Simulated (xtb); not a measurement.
**GFN0-xTB run of SiHCl3 (SMILES [H][Si](Cl)(Cl)Cl)**

What is the electronic atomisation energy of SiHCl3 at GFN0-xTB? 

The calculation is run with xtb 6.7.1.

6 further runs of the same task are left out: 6 set aside as unsound or not needed.

## 1. The system as given

SiHCl3 has 5 atoms, charge 0, and is taken as a singlet. SMILES: `[H][Si](Cl)(Cl)Cl`. Geometry: relaxed at GFN2-xTB.

Bond lengths: Si1–Cl3 2.010 Å, Si1–Cl4 2.010 Å, Si1–Cl5 2.010 Å, Si1–H2 1.451 Å. Angles: Cl3–Si1–Cl4 109.7°, Cl3–Si1–Cl5 109.5°, Cl4–Si1–Cl5 109.7°, H2–Si1–Cl3 109.3°, H2–Si1–Cl4 109.4°, H2–Si1–Cl5 109.3°.

## 2. Energy and gradient at GFN0-xTB

coord

```
$coord angs
    -0.0003300    -0.0004200     0.1086000  Si
     0.0086700    -0.0161900     1.5590300  H
     1.8927100     0.0090300    -0.5657300  Cl
    -0.9552500     1.6473900    -0.5345500  Cl
    -0.9458100    -1.6398100    -0.5673500  Cl
$end
```

Started as:

```sh
$ xtb --grad --json --gfn0 -P 1 -- coord > out.txt
```

Log:

```text
* xtb version 6.7.1
[...]
[WARNING] Please study the warnings concerning your input carefully
-1- prog_main_parseArguments: The use of '--gfn0' is discouraged, please use '--gfn 0' next time
########################################################################
[...]
          :  # basis functions                  42          :
[...]
          :  # electrons                        26          :
[...]
 Zeroth order Hamiltonian       ...        0 min,  0.000 sec ( 10.908%)
[...]
         ::                     SUMMARY                     ::
         :::::::::::::::::::::::::::::::::::::::::::::::::::::
         :: total energy             -15.347168079627 Eh    ::
         :: gradient norm              0.023895021186 Eh/a0 ::
         :: HOMO-LUMO gap              6.311911703059 eV    ::
         ::.................................................::
         :: H0 energy                -15.316527837321 Eh    ::
         :: repulsion energy           0.048259328778 Eh    ::
         :: electrostat energy        -0.077206589020 Eh    ::
         :: -> Gsolv                   0.000000000000 Eh    ::
         ::    -> Gsasa                0.000000000000 Eh    ::
         ::    -> Gshift               0.000000000000 Eh    ::
         :: dispersion energy         -0.001692982065 Eh    ::
         :: short-range corr.          0.000000000000 Eh    ::
         :: add. restraining           0.000000000000 Eh    ::
         :: total charge               0.000000000000 e     ::
         :::::::::::::::::::::::::::::::::::::::::::::::::::::
[...]
        13        2.0000           -0.4448613             -12.1053 (HOMO)
        14                         -0.2129029              -5.7934 (LUMO)
[...]
     #   Z          covCN         q      C6AA      α(0)
     1  14 Si       3.335     0.604   147.733    23.545
     2   1 H        0.922    -0.011     3.252     2.820
     3  17 Cl       0.814    -0.198   103.275    15.534
     4  17 Cl       0.814    -0.198   103.277    15.534
     5  17 Cl       0.814    -0.198   103.277    15.534
[...]
     #   Z sym  total        # sym  WBO       # sym  WBO       # sym  WBO
 ---------------------------------------------------------------------------
     1  14 Si   4.013 --     5 Cl   1.044     4 Cl   1.044     3 Cl   1.044
                             2 H    0.881
     2   1 H    0.929 --     1 Si   0.881
     3  17 Cl   1.113 --     1 Si   1.044
     4  17 Cl   1.113 --     1 Si   1.044
     5  17 Cl   1.114 --     1 Si   1.044
 ---------------------------------------------------------------------------
[...]
          | TOTAL ENERGY              -15.347168079627 Eh   |
          | GRADIENT NORM               0.023895021186 Eh/α |
          | HOMO-LUMO GAP               6.311911703059 eV   |
           -------------------------------------------------
[...]
```

Standard error:

```text
normal termination of xtb
```

Wall time 0.025 s (1 thread of Intel Xeon 6975P-C (Granite Rapids), shared host).

## 3. The Cl atom: the energy at GFN0-xTB

.CHRG

```
0
```

.UHF

```
1
```

mol.xyz

```xyz
1
start
Cl     0.00000000     0.00000000     0.00000000
```

Run the same way, it converges to -4.20497 Eh (log not shown).

## 4. The H atom: the energy at GFN0-xTB

struc.xyz

```xyz
1
H
H      0.00000     0.00000     0.00000
```

Run the same way, it converges to -0.43814 Eh (log not shown).

## 5. The Si atom: a single-point energy at GFN0-xTB

geom.xyz

```xyz
1
SiHCl3
Si     0.00000000     0.00000000     0.00000000
```

Run the same way, it converges to -1.64860 Eh (log not shown).

## 6. Summary of results

At GFN0-xTB:

| quantity | value |
| --- | --- |
| molecule: total energy | -15.34717 Eh |
| molecule: dipole moment | 0.75 D |
| molecule: HOMO energy | -12.11 eV |
| molecule: LUMO energy | -5.79 eV |
| molecule: HOMO–LUMO gap | 6.31 eV |
| molecule: dispersion energy | -4.44 kJ/mol |
| molecule: largest force on an atom | 0.649 eV/Å |
| molecule: mean polarisability (D4 model) | 73.0 bohr³ |
| Cl atom: total energy | -4.20497 Eh |
| Cl atom: dipole moment | 0.00 D |
| Cl atom: HOMO energy (partly filled) | -12.37 eV |
| Cl atom: LUMO energy | -1.90 eV |
| Cl atom: mean polarisability (D4 model) | 14.7 bohr³ |
| H atom: total energy | -0.43814 Eh |
| H atom: dipole moment | 0.00 D |
| H atom: HOMO energy (partly filled) | -11.92 eV |
| H atom: mean polarisability (D4 model) | 5.0 bohr³ |
| Si atom: total energy | -1.64860 Eh |
| Si atom: dipole moment | 0.00 D |
| Si atom: HOMO energy (partly filled) | -8.28 eV |
| Si atom: LUMO energy | -8.28 eV |
| Si atom: mean polarisability (D4 model) | 38.9 bohr³ |
| electronic atomisation energy | 17.565 eV |

What this shows: The method runs without spin polarisation, so open shells lack the exchange term that lowers high spin: such energies come out too high. The largest force (molecule) is 0.65 eV/Å: the shape isn't a stationary point for this species at this level. Taking the molecule apart into free atoms costs 17.57 eV (405 kcal/mol), before zero-point energy and without spin-orbit coupling. Tight-binding and semi-empirical models aren't fitted to free atoms, so this value can be far from the true one.
